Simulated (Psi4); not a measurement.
# SiCNCl2 (SMILES N#C[Si](Cl)Cl): UCAM-B3LYP/def2-SVP

What is the vertical doublet–quartet gap of SiCNCl2 at UCAM-B3LYP/def2-SVP? 

The results are computed with Psi4 1.11.

4 further runs of the same task are left out: 3 that didn't finish, 1 set aside as unsound or not needed. Runs told in other sessions of the task aren't counted.

## Step 1: The structure to begin with

The species is SiCNCl2 (5 atoms), meant as a doublet with charge 0. As SMILES, `N#C[Si](Cl)Cl`. The coordinates come from a PBE0-D4/def2-TZVP relaxation.

Bond lengths: N1–C2 1.153 Å, C2–Si3 1.837 Å, Si3–Cl4 2.030 Å, Si3–Cl5 2.030 Å. Angles: N1–C2–Si3 173.8°, C2–Si3–Cl4 108.0°, C2–Si3–Cl5 108.0°, Cl4–Si3–Cl5 112.0°.

## Step 2: The energy at UCAM-B3LYP/def2-SVP

Input file ccl2nsi.json:

```json
{
  "schema_name": "qcschema_input",
  "schema_version": 1,
  "molecule": {
    "schema_name": "qcschema_molecule",
    "schema_version": 2,
    "symbols": ["N", "C", "Si", "Cl", "Cl"],
    "geometry": [2.27069491, -2.49689513, 2.82230597, 1.28463582, -1.34359527, 1.25780171, -0.03741658, 0.34411913, -1.47360843, -3.69044615, -0.75078819, -1.8857577, 0.26664036, 4.10788665, -0.79897621],
    "molecular_charge": 0,
    "molecular_multiplicity": 2,
    "fix_symmetry": "c1"
  },
  "driver": "energy",
  "model": {
    "method": "cam-b3lyp",
    "basis": "def2-SVP"
  },
  "keywords": {
    "reference": "uks",
    "puream": true,
    "e_convergence": 1e-09,
    "d_convergence": 1e-08,
    "scf_type": "pk",
    "dft_radial_points": 99,
    "dft_spherical_points": 590,
    "maxiter": 100,
    "scf_properties": ["MULLIKEN_CHARGES", "LOWDIN_CHARGES", "QUADRUPOLE"]
  }
}
```

Started as:

```bash
$ psi4 --qcschema ccl2nsi.json -n 1 --memory 2200MB
```

stdout:

```text
[...]
  Running in c1 symmetry.
[...]
  Nuclear repulsion =  295.386725426403871
[...]
  Multiplicity = 2
[...]
  Nalpha       = 31
  Nbeta        = 30
[...]
    Number of basis functions: 82
[...]
   @UKS iter   1: -1302.14127107694458   -3.53215e-01   6.45835e-03 ADIIS/DIIS
[...]
   @UKS iter  17: -1302.31753996911789   -3.63798e-12   3.99775e-09 DIIS
[...]
   @S^2 Observed:                7.526272654E-01
[...]
    Orbital Energies [Eh]
    ---------------------
    Alpha Occupied:
       1A   -101.607268     2A   -101.607205     3A    -66.306160
       4A    -14.434139     5A    -10.305337     6A     -9.563847
       7A     -9.563812     8A     -7.331827     9A     -7.331822
      10A     -7.325275    11A     -7.325269    12A     -7.324525
      13A     -7.324523    14A     -5.470606    15A     -3.834144
      16A     -3.832899    17A     -3.831449    18A     -1.001582
      19A     -0.962044    20A     -0.935510    21A     -0.687144
      22A     -0.552038    23A     -0.512007    24A     -0.475523
      25A     -0.458604    26A     -0.444963    27A     -0.441972
      28A     -0.424270    29A     -0.422863    30A     -0.411309
      31A     -0.314204
[...]
  @UKS Final Energy: -1302.31753996911789
   => Energetics <=
    Nuclear Repulsion Energy =            295.3867254264038706
    One-Electron Energy =               -2383.9424554554734641
    Two-Electron Energy =                 854.4845086499025228
    DFT Exchange-Correlation Energy =     -68.2463185899504623
    Empirical Dispersion Energy =           0.0000000000000000
    VV10 Nonlocal Energy =                  0.0000000000000000
    Total Energy =                      -1302.3175399691176608
  UHF NO Occupations:
  HONO-2 :   29  A 1.9997345
  HONO-1 :   30  A 1.9991734
[...]
 Multipole Moments:
 ------------------------------------------------------------------------------------
     Multipole            Electronic (a.u.)      Nuclear  (a.u.)        Total (a.u.)
 ------------------------------------------------------------------------------------
 L = 1.  Multiply by 2.5417464519 to convert [e a0] to [Debye]
 Dipole X            :         -1.3520767            1.0854580           -0.2666187
 Dipole Y            :          1.4362862           -1.0308961            0.4053901
 Dipole Z            :         -1.4978116            0.6563652           -0.8414464
 Magnitude           :                                                    0.9713181
 L = 2.  Multiply by 1.3450342976 to convert [e a0^2] to [Debye ang]
 Quadrupole XX       :       -295.6681155          258.5447192          -37.1233962
 Quadrupole XY       :        -34.6092563           36.4113130            1.8020567
[...]
  Mulliken Charges: (a.u.)
   Center  Symbol    Alpha    Beta     Spin     Total
       1     N     3.51997  3.45006  0.06991  0.02998
       2     C     3.12697  3.13624 -0.00927 -0.26321
       3    SI     7.09291  6.34059  0.75232  0.56649
       4    CL     8.63007  8.53655  0.09352 -0.16662
       5    CL     8.63008  8.53656  0.09352 -0.16663
   Total alpha = 31.00000, Total beta = 30.00000, Total charge = -0.00000
  Lowdin Charges: (a.u.)
   Center  Symbol    Alpha    Beta     Spin     Total
       1     N     3.53652  3.47300  0.06352 -0.00951
[...]
```

The result, in JSON:

```text
{
 "driver": "energy",
 "model": {
  "method": "cam-b3lyp",
  "basis": "def2-SVP"
 },
 "success": true,
 "return_result": -1302.317539969118,
 "properties": {
  "calcinfo_nbasis": 82,
  "calcinfo_nmo": 82,
  "calcinfo_nalpha": 31,
  "calcinfo_nbeta": 30,
  "calcinfo_natom": 5,
  "nuclear_repulsion_energy": 295.38672542640387,
  "return_energy": -1302.317539969118,
  "scf_one_electron_energy": -2383.9424554554735,
  "scf_two_electron_energy": 854.4845086499025,
  "scf_xc_energy": -68.24631858995046,
  "scf_dipole_moment": [-0.26661870905107365, 0.40539008127745735, -0.8414464333957847],
  "scf_total_energy": -1302.317539969118,
  "scf_iterations": 17
 }
}
```

It took 17 s on 1 thread of Intel Xeon 6975P-C (Granite Rapids), shared host; peak memory 0.81 GiB.

## Step 3: The quartet

Input file ccl2nsi.dat:

```
memory 2.2 GB

molecule molecule1 {
  0 4
  N      1.201600    -1.321300     1.493500
  C      0.679800    -0.711000     0.665600
  Si    -0.019800     0.182100    -0.779800
  Cl    -1.952900    -0.397300    -0.997900
  Cl     0.141100     2.173800    -0.422800
  symmetry c1
  no_reorient
  no_com
}

set {
  basis def2-SVP
  reference uks
  puream true
  e_convergence 1e-09
  d_convergence 1e-08
  scf_type pk
  dft_radial_points 99
  dft_spherical_points 590
  maxiter 100
}

energy_value, wavefunction = energy("cam-b3lyp", return_wfn=True)
oeprop(wavefunction, "DIPOLE", "LOWDIN_CHARGES", "WIBERG_LOWDIN_INDICES")
print_variables()
```

Started as:

```bash
$ psi4 -i ccl2nsi.dat -o ccl2nsi.out -n 1
```

ccl2nsi.out:

```text
[...]
  Running in c1 symmetry.
[...]
  Nuclear repulsion =  295.386725315522369
[...]
  Multiplicity = 4
[...]
  Nalpha       = 32
  Nbeta        = 29
[...]
    Number of basis functions: 82
[...]
   @UKS iter   1: -1301.55529168649878    2.32765e-01   9.82169e-03 ADIIS/DIIS
[...]
   @UKS iter  20: -1302.09635230882304   -1.52340e-11   7.73890e-09 DIIS
[...]
   @S^2 Observed:                3.756693376E+00
[...]
    Orbital Energies [Eh]
    ---------------------
    Alpha Occupied:
       1A   -101.594911     2A   -101.594848     3A    -66.291697
       4A    -14.460019     5A    -10.341165     6A     -9.551737
       7A     -9.551703     8A     -7.319623     9A     -7.319619
      10A     -7.313247    11A     -7.313238    12A     -7.312626
      13A     -7.312622    14A     -5.454681    15A     -3.818728
      16A     -3.816769    17A     -3.815649    18A     -1.077923
      19A     -0.952028    20A     -0.925199    21A     -0.693975
      22A     -0.553872    23A     -0.550924    24A     -0.495504
      25A     -0.495145    26A     -0.489589    27A     -0.449764
      28A     -0.424839    29A     -0.419335    30A     -0.405045
      31A     -0.307253    32A     -0.213540
[...]
  @UKS Final Energy: -1302.09635230882304
   => Energetics <=
    Nuclear Repulsion Energy =            295.3867253155223693
    One-Electron Energy =               -2383.8992723714068234
    Two-Electron Energy =                 854.6988382281499526
    DFT Exchange-Correlation Energy =     -68.2826434810884564
    Empirical Dispersion Energy =           0.0000000000000000
    VV10 Nonlocal Energy =                  0.0000000000000000
    Total Energy =                      -1302.0963523088230431
  UHF NO Occupations:
  HONO-2 :   30  A 1.0000000
  HONO-1 :   31  A 1.0000000
[...]
 Multipole Moments:
 ------------------------------------------------------------------------------------
     Multipole            Electronic (a.u.)      Nuclear  (a.u.)        Total (a.u.)
 ------------------------------------------------------------------------------------
 L = 1.  Multiply by 2.5417464519 to convert [e a0] to [Debye]
 Dipole X            :         35.0695151          -35.1258513           -0.0563361
 Dipole Y            :        -36.1967923           36.3485041            0.1517118
 Dipole Z            :         38.4950918          -38.9680424           -0.4729507
 Magnitude           :                                                    0.4998725
[...]
```

It took 18 s on 1 thread of Intel Xeon 6975P-C (Granite Rapids), shared host; peak memory 0.81 GiB.

## Step 4: Outcome

At UCAM-B3LYP/def2-SVP:

| quantity | value |
| --- | --- |
| doublet: total energy | -1302.31754 Eh |
| doublet: dipole moment | 2.47 D |
| doublet: HOMO energy (highest over α and β) | -8.55 eV |
| doublet: LUMO energy (lowest over α and β) | -2.83 eV |
| doublet: ⟨S²⟩ | 0.753 |
| quartet: total energy | -1302.09635 Eh |
| quartet: dipole moment | 1.27 D |
| quartet: HOMO energy (highest over α and β) | -5.81 eV |
| quartet: LUMO energy (lowest over α and β) | -5.59 eV |
| quartet: ⟨S²⟩ | 3.757 |
| vertical energy of the quartet above the doublet | 6.019 eV |

In words: At this shape the quartet lies 6.02 eV (581 kJ/mol) above the doublet. Mulliken charges (doublet) run from -0.26 on C2 to +0.57 on Si3; they depend strongly on the basis.
